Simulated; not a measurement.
# PaSb (rocksalt): which electronic and magnetic state is lowest, part 3 of 4

Which start takes PaSb (rocksalt) lowest in energy? The start comes from a prototype table, not from a measured structure.

DFT r²SCAN, scalar-relativistic, plane waves, PAW. The steps go on from the part before.

### Step 8. Going on from the lower state: volume 29.723 Å³/atom

The input, input.yaml:

```yaml
crystal:
  lattice:
    - [0.0, 2.97235904, 2.97235904]
    - [2.97235904, 0.0, 2.97235904]
    - [6.4672647396, 6.4672647396, -0.5225466596]
  atoms:
    - { symbol: Pa, position: [0.5, 0.5, 0.25], spin: 1.22 }
    - { symbol: Sb, position: [-9.76e-08, -9.76e-08, 1.464e-07] }
    - { symbol: Pa, position: [0.5, 0.5, 0.75], spin: -1.22 }
    - { symbol: Sb, position: [9.76e-08, 9.76e-08, 0.4999998536] }
basis:
  ecutwfc: 500
  ecutrho_ratio: 4
kpoints:
  mp_grid: { grid: [10, 10, 5] }
hamiltonian:
  xc: r2scan
scf:
  occupations: { method: gaussian, width: 0.05 }
output:
  forces: true
  stress: true
  eigenvalues: true
  populations: true
magnetization:
  spin_polarized: true
relax:
  f_tol: 0.01
  max_steps: 40
  cell: { stress_tol: 0.1, fix: [volume] }
```

Started as:

```bash
dft run input.yaml --threads 2 --pin off --max-ram 3072MiB --backend cpu --events-out ev --progress --plain --runs-dir out
```

The program printed:

```text
Warning: where an SCF of this run starts from atoms to list the orders of its open shells, Pa (site 0, from 0) starts with 1.24 μB on its 5f shell, in the place of the 1.22 μB that the deck gives it: an open f shell starts with all that it can hold by Hund's first rule. To start from spheres of the given moment, type scf.initial_density.shell_occupations: []
Warning: where an SCF of this run starts from atoms to list the orders of its open shells, Pa (site 2, from 0) starts with -1.24 μB on its 5f shell, in the place of the -1.22 μB that the deck gives it: an open f shell starts with all that it can hold by Hund's first rule. To start from spheres of the given moment, type scf.initial_density.shell_occupations: []
Warning: RAYON_NUM_THREADS=2 ignored (pool sized by the plan → 2); use --threads N
Pa: projections on atomic orbitals take those of the free atom [Xe 4f14 5d10] 5f2 6s2 6p6 6d1 7s2, of charge +0.00 (hamiltonian.pseudopotentials.projection_atoms); the dataset's partial waves leave at most 6.5e-5 of an orbital's norm unspanned inside its sphere
band count auto-derived: 46 (N_el = 56.0; filled up to band 28; 36 by the electrons, moments and atoms)
Engine: dft, aarch64-unknown-linux-gnu
Pseudopotentials: kind: paw
Pseudopotential: Pa, paw, valence charge 13, recommended cutoff 500 eV (meta_gga), Pa.paw
Pseudopotential: Sb, paw, valence charge 15, recommended cutoff 500 eV (meta_gga), Sb.paw
Functional definition: r2SCAN
  parameter k0 = 0.174
  parameter k1 = 0.065
  parameter a1 = 4.9479
  exchange = r2scan_x(k0 = k0, k1 = k1, a1 = a1)
  correlation = r2scan_c
Crystal: 4 atoms, lattice volume = 118.892 Å³
Basis set: ecut = 500 eV, 3053 PW (Γ), exchange–correlation on 128×128×288 points (64 copies of the dense FFT grid, shifted against one another)
Bands: 46, of which v1, the nominal top of the filled ones, is band 28 counted from 1 (27 counted from 0)
Symmetry: 12 space group operations
Space group: R-3m (ITA 166), of the structure as read, at distance tolerance 4.9e-5 Å
Magnetic group: BNS 166.102 (UNI 1332), of the structure as read, at distance tolerance 4.9e-5 Å
k-points: 58 of 500
Non-local potential: Pa, projectors of the file, l = 0: 3, l = 1: 2, l = 2: 2, l = 3: 3
Non-local potential: Sb, projectors of the file, l = 0: 2, l = 1: 2, l = 2: 2, l = 3: 2
PAW form: soft (Blöchl's): semilocal exchange-correlation on the pseudo side does not see the compensation charge
PAW frozen core: Pa, regenerated for the run's functional (the file was generated under x = pbe(κ = 0.804, μ = 0.2195149727645171), c = pbe(β = 0.06672455060314922))
PAW frozen core: Sb, regenerated for the run's functional (the file was generated under x = pbe(κ = 0.804, μ = 0.2195149727645171), c = pbe(β = 0.06672455060314922))
PAW one-centre angular grid: Pa, 2702 points (default); XC on 160 Gauss nodes
PAW one-centre angular grid: Sb, 590 points (default); XC on 160 Gauss nodes
Initial density: superposition of atomic densities (chi_scale 0.1, normalization cell)
Starting moments: Σ|m| = 2.44 μB on 2 of 4 sites
Starting magnetic order: antiferromagnet; a translation exchanges its spin sublattices: spin-degenerate at every k-point
Initial wavefunctions: pseudopotential atomic-orbital guess
Functional: x = r2scan, c = r2scan; τ floored in thin density (d = 2e-4 eV/Å³)
WARN: the translation (0, 0, 0.5) carries every atom to within crystal.symmetry.tolerance of an atom of its element with the starting moment reversed, but both spin channels are solved: site 1 translated lies 4.02e-7 (fractional; 2.27e-6 Å) from site 3 (counted from 0 in this solve's list of atoms, which can differ from the deck's where the deck declares a space group, asks for a supercell or sets defects), and one channel is solved only where every such distance is under 5.68e-14 (fractional). A two-channel solve makes about twice the Hamiltonian applications of a one-channel solve. Where the deck types every atom, coordinates typed digit for digit as the partner's plus the translation, between 0 and 1 (0.2553 and 0.7553), lie under that distance; relaxed ones, or ones converted from Cartesian, may not. crystal.symmetry.spin_inversion_symmetry: false solves both channels without this notice (see the input reference for what else it changes)
SCF iter   1: F=—  HF=-40315.555416 eV  |F-HF|=—  |Δ(HF+E_count)|=         —  Δρ=2.88e-2 (↑2.88e-2 ↓2.88e-2)  dr2=1.96e0  dr2_τ=2.48e-2  dr2_m=6.27e-1  M=0.000 μB ∫|m|=1.361 μB  β_m=0.30  ethr=3.10e-3  ⟨swp⟩=6.0  Hψ=22886  notcnv=0  defer=2
Mixer restart at iter 1: flushing history
preconditioner: auto → Kerker (q_TF=auto, 2.407 Å⁻¹)  [metal: Δε(μ)=0.000 eV  Ē_g=5.420 eV  σ=0.050 eV  W_gap=0.00  n_scr=28 (ndim 8)  ℏωp=15.2 eV  f_vac=0.000  D(μ)=8.22/eV (n_scr^D=98)]
spin=Collinear: Kerker preconditioning applied to the charge; magnetization (m = ρ↑ − ρ↓) channel mixes plain (no charge-response kernel on spin).
SCF iter   2: F=—  HF=-40315.629793 eV  |F-HF|=—  |Δ(HF+E_count)|=   7.44e-2  Δρ=2.10e-2 (↑2.10e-2 ↓2.10e-2)  dr2=1.13e0  dr2_τ=7.06e-3  dr2_m=3.17e-1  M=0.000 μB ∫|m|=1.377 μB  β_m=0.30  ethr=3.10e-3  ⟨swp⟩=2.0  Hψ=7144  notcnv=0  defer=1142  κ⁻¹=1.0e0(r=1)
SCF iter   3: F=—  HF=-40315.436438 eV  |F-HF|=—  |Δ(HF+E_count)|=   1.93e-1  Δρ=4.89e-3 (↑4.89e-3 ↓4.89e-3)  dr2=5.64e-2  dr2_τ=9.88e-4  dr2_m=1.09e-2  M=-0.000 μB ∫|m|=1.666 μB  β_m=0.30  ethr=2.02e-3  ⟨swp⟩=3.1  Hψ=8894  notcnv=0  defer=1142  κ⁻¹=2.7e-2(r=2)
SCF iter   4: F=—  HF=-40315.628937 eV  |F-HF|=—  |Δ(HF+E_count)|=         —  Δρ=1.11e-2 (↑1.11e-2 ↓1.11e-2)  dr2=6.41e-2  dr2_τ=2.96e-3  dr2_m=1.09e-1  M=-0.000 μB ∫|m|=2.225 μB  β_m=1.00  ethr=1.01e-4  ⟨swp⟩=3.8  Hψ=8027  notcnv=0  defer=1039
Mixer restart at iter 4: flushing history
SCF iter   5: F=—  HF=-40315.681095 eV  |F-HF|=—  |Δ(HF+E_count)|=   5.22e-2  Δρ=4.31e-3 (↑4.31e-3 ↓4.31e-3)  dr2=4.12e-2  dr2_τ=7.43e-4  dr2_m=1.16e-2  M=-0.000 μB ∫|m|=2.566 μB  β_m=0.30  ethr=8.93e-5  ⟨swp⟩=2.8  Hψ=9844  notcnv=0  defer=1039
SCF iter   6: F=—  HF=-40315.713161 eV  |F-HF|=—  |Δ(HF+E_count)|=   3.21e-2  Δρ=4.20e-3 (↑4.20e-3 ↓4.20e-3)  dr2=3.80e-2  dr2_τ=2.16e-4  dr2_m=1.16e-2  M=-0.000 μB ∫|m|=2.653 μB  β_m=0.30  ethr=7.35e-5  ⟨swp⟩=2.1  Hψ=6787  notcnv=0  defer=1272  κ⁻¹=1.0e0(r=1)
SCF iter   7: F=—  HF=-40315.813905 eV  |F-HF|=—  |Δ(HF+E_count)|=   1.01e-1  Δρ=2.63e-3 (↑2.63e-3 ↓2.63e-3)  dr2=1.98e-2  dr2_τ=1.20e-4  dr2_m=4.49e-3  M=-0.000 μB ∫|m|=3.006 μB  β_m=0.30  ethr=6.78e-5  ⟨swp⟩=2.8  Hψ=9636  notcnv=0  defer=1272  κ⁻¹=7.3e-2(r=2)
SCF iter   8: F=—  HF=-40315.812900 eV  |F-HF|=—  |Δ(HF+E_count)|=   1.01e-3  Δρ=1.29e-3 (↑1.29e-3 ↓1.29e-3)  dr2=4.20e-3  dr2_τ=6.51e-5  dr2_m=8.02e-4  M=-0.000 μB ∫|m|=3.381 μB  β_m=0.30  ethr=3.54e-5  ⟨swp⟩=3.0  Hψ=10336  notcnv=0  defer=1354  κ⁻¹=6.4e-3(r=3)
[... 21 lines left out ...]
SCF 1 converged in 25 iterations: F = -40315.833563 eV  dr2 = 9.37e-9
relax step   1: F+E_penalty+E_count = -40315.83356274 eV  Δ(F+E_penalty+E_count) = +0.000e0 eV  max|allowed force component| = 7.075e-6 eV/Å  Δτ_max = 0.0000 Å  P = +1.040 GPa  Ω = 118.892 Å³  fix = [volume]  reactions: volume +1.040 GPa  (25 SCF iters, dr2 threshold 1.00e-7 eV, accepted)
Initial density: handed on by an earlier stage of this run
Starting moments: Σ|m| = 2.44 μB on 2 of 4 sites; this step starts from the density that it was given
Initial wavefunctions: pseudopotential atomic-orbital guess (no wavefunctions were taken with the density)
the translation (0, 0, 0.5) carries every atom to within crystal.symmetry.tolerance of an atom of its element with the starting moment reversed, but both spin channels are solved: site 1 translated lies 4.02e-7 (fractional; 2.27e-6 Å) from site 3 (counted from 0 in this solve's list of atoms, which can differ from the deck's where the deck declares a space group, asks for a supercell or sets defects), and one channel is solved only where every such distance is under 5.68e-14 (fractional). A two-channel solve makes about twice the Hamiltonian applications of a one-channel solve. Where the deck types every atom, coordinates typed digit for digit as the partner's plus the translation, between 0 and 1 (0.2553 and 0.7553), lie under that distance; relaxed ones, or ones converted from Cartesian, may not. crystal.symmetry.spin_inversion_symmetry: false solves both channels without this notice (see the input reference for what else it changes)
iter 1 solved again at ethr=3.66e-8 eV; its pass at ethr=3.10e-3 eV (dr2=2.05e-5 eV) is discarded
SCF iter   1: F=—  HF=-40315.833515 eV  |F-HF|=—  |Δ(HF+E_count)|=         —  Δρ=3.70e-6 (↑3.70e-6 ↓3.69e-6)  dr2=1.44e-7  dr2_τ=6.76e-10  dr2_m=1.81e-9  M=-0.000 μB ∫|m|=3.239 μB  β_m=0.30  ethr=3.66e-8  ⟨swp⟩=3.9  Hψ=38442  notcnv=0
preconditioner: auto → Kerker (q_TF=auto, 2.407 Å⁻¹)  [metal: Δε(μ)=0.049 eV  Ē_g=5.486 eV  σ=0.050 eV  W_gap=0.43  n_scr=28 (ndim 8)  ℏωp=15.2 eV  f_vac=0.000  D(μ)=0.73/eV (n_scr^D=2)]
spin=Collinear: Kerker preconditioning applied to the charge; magnetization (m = ρ↑ − ρ↓) channel mixes plain (no charge-response kernel on spin).
SCF iter   2: F=—  HF=-40315.833563 eV  |F-HF|=—  |Δ(HF+E_count)|=   4.80e-5  Δρ=8.05e-7 (↑8.05e-7 ↓8.04e-7)  dr2=5.12e-9  dr2_τ=1.06e-9  dr2_m=2.36e-10  M=-0.000 μB ∫|m|=3.238 μB  β_m=0.30  ethr=2.57e-10  ⟨swp⟩=3.2  Hψ=7450  notcnv=0  κ⁻¹=1.0e0(r=1)
SCF iter   3: F=—  HF=-40315.833563 eV  |F-HF|=—  |Δ(HF+E_count)|=   4.11e-9  Δρ=6.65e-7 (↑6.65e-7 ↓6.65e-7)  dr2=3.26e-9  dr2_τ=2.19e-11  dr2_m=1.87e-10  M=-0.000 μB ∫|m|=3.238 μB  β_m=0.30  ethr=9.14e-12  ⟨swp⟩=2.0  Hψ=8197  notcnv=0  κ⁻¹=1.2e-3(r=2)
SCF iter   4: F=—  HF=-40315.833563 eV  |F-HF|=—  |Δ(HF+E_count)|=  8.73e-11  Δρ=5.58e-7 (↑5.58e-7 ↓5.57e-7)  dr2=2.06e-9  dr2_τ=1.27e-11  dr2_m=1.52e-10  M=-0.000 μB ∫|m|=3.238 μB  β_m=0.30  ethr=5.83e-12  ⟨swp⟩=1.0  Hψ=5340  notcnv=0  κ⁻¹=3.3e-5(r=3)
SCF iter   5: F=—  HF=-40315.833563 eV  |F-HF|=—  |Δ(HF+E_count)|=  4.51e-10  Δρ=2.63e-7 (↑2.63e-7 ↓2.63e-7)  dr2=9.27e-11  dr2_τ=5.54e-13  dr2_m=5.45e-11  M=-0.000 μB ∫|m|=3.238 μB  β_m=0.58  ethr=3.67e-12  ⟨swp⟩=2.0  Hψ=7196  notcnv=0  κ⁻¹=2.9e-6(r=4)
SCF iter   6: F=—  HF=-40315.833563 eV  |F-HF|=—  |Δ(HF+E_count)|=  4.29e-10  Δρ=1.33e-7 (↑1.32e-7 ↓1.33e-7)  dr2=2.48e-11  dr2_τ=4.10e-13  dr2_m=1.31e-11  M=-0.000 μB ∫|m|=3.238 μB  β_m=1.00  ethr=1.00e-12  ⟨swp⟩=2.0  Hψ=7184  notcnv=0  κ⁻¹=1.3e-6(r=5)
SCF iter   7: F=—  HF=-40315.833563 eV  |F-HF|=—  |Δ(HF+E_count)|=  1.75e-10  Δρ=1.19e-7 (↑1.19e-7 ↓1.19e-7)  dr2=1.34e-10  dr2_τ=5.99e-13  dr2_m=1.47e-12  M=-0.000 μB ∫|m|=3.238 μB  β_m=1.00  ethr=1.00e-12  ⟨swp⟩=2.0  Hψ=6635  notcnv=0  κ⁻¹=1.3e-6(r=6)
SCF iter   8: F=—  HF=-40315.833563 eV  |F-HF|=—  |Δ(HF+E_count)|=  7.28e-12  Δρ=8.74e-8 (↑8.74e-8 ↓8.73e-8)  dr2=7.75e-11  dr2_τ=3.46e-13  dr2_m=9.56e-13  M=-0.000 μB ∫|m|=3.238 μB  β_m=1.00  ethr=1.00e-12  ⟨swp⟩=1.0  Hψ=5340  notcnv=0  κ⁻¹=1.3e-6(r=7)
SCF iter   9: F=-40315.833563 eV  HF=-40315.833563 eV  |F-HF|=5.82e-11  |Δ(HF+E_count)|=    0.00e0  Δρ=9.72e-8 (↑9.72e-8 ↓9.63e-8)  dr2=7.88e-11  dr2_τ=3.37e-13  dr2_m=1.70e-12  M=-0.000 μB ∫|m|=3.238 μB  ethr=1.00e-12  ⟨swp⟩=3.0  Hψ=14661  notcnv=0
SCF 2 converged in 9 iterations: F = -40315.833563 eV  dr2 = 7.88e-11
relax step   2: F+E_penalty+E_count = -40315.83356274 eV  Δ(F+E_penalty+E_count) = -5.944e-9 eV  max|allowed force component| = 7.076e-6 eV/Å  Δτ_max = 0.0000 Å  P = +1.040 GPa  Ω = 118.892 Å³  fix = [volume]  reactions: volume +1.040 GPa  stress off target by 8.02e-2 GPa on what of the cell is left free  SCF on the basis re-selected at this cell (its energy is not comparable with the rows above)  (9 SCF iters)
basis re-selected at this cell: Δ(F+E_penalty+E_count) = -5.944e-9 eV, ΔP = +0.000 GPa vs the last step (what re-selecting the basis moved, of the pressure what is left beyond the Pulay correction that the steps carried, after the strain that the cell walked since its last selection, with what the two solves' SCF thresholds leave and, on support functions, any second-order correction that the steps lacked; it is no measure of the basis error at this ecutwfc). This SCF's stress stands 8.02e-2 GPa from its target on what of the cell is left free (relax.cell.stress_tol is 1.00e-1 GPa) and its largest allowed force component is 7.08e-6 eV/Å (relax.f_tol is 1.00e-2 eV/Å): within both
SCF converged after 9 iterations
Stability not checked: this state was not tested for a lower state beside it, because the mixer in use, unlike msr1, does not test its closes by its own steps (another_mixer; see scf.mixing.algorithm and scf.lower_state_search)
Magnetization: -0.0000 μB (28.0000 up, 28.0000 down)
Absolute magnetization: 3.2473 μB (∫|ρ↑−ρ↓|, with the PAW one-centre terms)
Spin contamination: 1.4256 ħ² per cell (⟨S²⟩ above its minimum at these occupations)
Per-site moments (μB) at R_I (Å): [(1.1386247685056998, 1.28225210657411), (1.5039624579392936e-7, 1.2822521065741104), (-1.138625616409584, 1.2822526929358575), (1.5039624576775697e-7, 1.28225210657411)]
Free energy (F): -40315.833563 eV
Harris-Foulkes:  -40315.833563 eV  (|F-HF|=5.82e-11)
Internal energy: -40315.832654 eV  (E = F + TS)
E sigma→0 (E₀):  -40315.833108 eV
Entropy (-TS):   -0.000909 eV (-0.227 meV/atom)
Fermi energy:    13.588495 eV
--- Per-component energies (eV) ---
  E_band       = -306.133208
  E_kinetic    = 907.189399
  E_local      = -4001.080452  (includes V_loc(G=0)·N_el)
  E_nonlocal   = 1118.252496
  E_hartree    = 1726.980293
  E_xc         = -690.149120
  E_vxc        = -587.076214  (∫ρ·V_xc dr)
  E_paw        = -34186.039485  (= ΣΔE_a)
  E_vpaw       = -1230.577177  (= ΣTr[D̂ρ^β])
  E_aug_tail   = 0.000002  (compensation charges beyond the density's cutoff)
  E_vtau       = 33.198075  (kinetic-family band-sum trace: ∫τ·v_τ [+ j·A + Jᵃ·Aᵃ] dr)
  E_ewald      = -5192.391753
  E_core_change = 1.405964  (= ΣΔE_core)
  E_smearing   = -0.000909  (= −TS)
  E_closure    = -0.000000  (closes the sum)
  Σ components = -40315.833563   (vs F -40315.833563, Δ=0.00e0)
--- Forces (eV/Å), atoms counted from 1 ---
  atom   1  Pa    -0.00000000     0.00000000     0.00000000
  atom   2  Sb    -0.00000708    -0.00000708     0.00000708
  atom   3  Pa     0.00000000     0.00000000    -0.00000000
  atom   4  Sb     0.00000708     0.00000708    -0.00000708
  max |Σ_I F_I| component: 8.47e-22 eV/Å
--- Stress (GPa, compression-positive) ---
        1.039933      -0.040106       0.040106
       -0.040106       1.039933       0.040106
        0.040106       0.040106       1.039933
  P = ⅓ Tr σ = 1.0399 GPa (10.399 kbar)
--- Band table (eV; the first three rows and the last of 116) ---
  k-point 0 ↑: bands = ["-29.9629", "-29.3196", "-15.7168", "-15.7168", "-15.7101", "-15.7101", "-15.6600", "-15.6600", "-15.6583", "-15.6583", "-15.6558", "-15.6541", "-6.3767", "-6.0201", "-6.0201", "-5.5578", "-5.4830", "-5.4830", "2.6102", "4.6716", "8.2906", "11.0786", "11.0786", "12.0615", "12.3403", "12.3403", "13.0933", "13.5120", "14.2298", "14.2298", "14.3144", "14.3476", "14.3476", "14.6064", "14.6064", "14.7625", "15.0056", "15.0056", "15.0215", "15.2796", "15.3036", "15.3036", "16.3958", "16.3958", "16.5467", "16.7413"]
  k-point 1 ↑: bands = ["-29.9629", "-29.3196", "-15.7161", "-15.7161", "-15.7107", "-15.7107", "-15.6599", "-15.6599", "-15.6585", "-15.6585", "-15.6556", "-15.6543", "-6.3592", "-6.0200", "-6.0200", "-5.5824", "-5.4831", "-5.4831", "2.7657", "4.3963", "8.6339", "11.1736", "11.1736", "11.4902", "12.1887", "12.1887", "13.2411", "13.5828", "14.0878", "14.0878", "14.3500", "14.3766", "14.3766", "14.5941", "14.5941", "14.7625", "14.9984", "15.1563", "15.1563", "15.2795", "15.3453", "15.3453", "16.2510", "16.2510", "16.5112", "16.6973"]
  k-point 2 ↑: bands = ["-29.9628", "-29.3196", "-15.7145", "-15.7145", "-15.7123", "-15.7123", "-15.6595", "-15.6595", "-15.6589", "-15.6589", "-15.6552", "-15.6547", "-6.3286", "-6.0199", "-6.0199", "-5.6245", "-5.4832", "-5.4832", "3.1947", "3.8039", "9.4372", "10.4995", "11.4410", "11.4410", "11.8287", "11.8287", "13.2905", "13.6352", "13.9467", "13.9467", "14.4405", "14.4405", "14.4694", "14.5658", "14.5658", "14.7626", "14.9493", "15.2795", "15.2973", "15.2973", "15.4780", "15.4780", "15.9617", "15.9617", "16.4686", "16.6740"]
  k-point 57 ↓: bands = ["-29.9448", "-29.3018", "-15.7185", "-15.7151", "-15.7082", "-15.7049", "-15.6579", "-15.6576", "-15.6565", "-15.6562", "-15.6506", "-15.6497", "-6.4131", "-6.3176", "-6.1502", "-5.8718", "-5.7626", "-5.4267", "4.1453", "4.3809", "9.3095", "9.9271", "10.4176", "10.8564", "11.0973", "11.1341", "13.3230", "13.3610", "13.9113", "14.2337", "14.3749", "14.5210", "14.6582", "14.8092", "14.8675", "15.0622", "15.1249", "15.1597", "15.1875", "15.3246", "16.1093", "16.5159", "16.5284", "16.9142", "17.3059", "17.6223"]
--- Relaxed structure (1 steps of the walk, 1 accepted, 1 SCFs on fresh bases) ---
  F+E_penalty+E_count = -40315.83356274 eV   max|allowed force component| = 7.076e-6 eV/Å   (the final SCF, on the basis selected at the relaxed cell)
  cell:  # Å, volume = 118.8922 Å³
    - [0.0, 2.97235904, 2.97235904]
    - [2.97235904, 0.0, 2.97235904]
    - [6.4672647396, 6.4672647396, -0.5225466596]
  atoms:
    - { symbol: Pa, position: [0.5, 0.5, 0.25] }
    - { symbol: Sb, position: [-9.76e-8, -9.76e-8, 1.4640000000000001e-7] }
    - { symbol: Pa, position: [0.5000000000000002, 0.5000000000000002, 0.75] }
    - { symbol: Sb, position: [9.760000001246549e-8, 9.760000001246549e-8, 0.4999998536] }
--- Löwdin populations: 4 sites ---
  site symbol       q [e]    m [muB]
     0     Pa     13.1972     1.5814
     1     Sb     14.7517     0.0000
     2     Pa     13.1972    -1.5814
     3     Sb     14.7517     0.0000
  spilling = 0.001824 (of n_electrons = 56.000000)
```

Run time: 2.3 min. Hardware: 2 threads of Arm Neoverse V2, shared host; peak memory 1.3 GiB.

The steps of the relaxation:

```csv
step,energy from step 1 (meV/atom),largest force component (eV/Å),pressure (GPa),volume (Å³/atom)
1,0.0,0.000,1.04,29.723
2,0.0,0.000,1.04,29.723
```

Step 1 is the start. Step 2 repeats the geometry before it on a plane-wave basis chosen anew for the final cell, which leaves the energy as it was.

This gives: volume 29.723 Å³/atom, pressure 1.04 GPa, a metal on this mesh, moments in the atoms' spheres Pa 1.14, -1.14 μB.

(Part 3 of 4 ends here.)
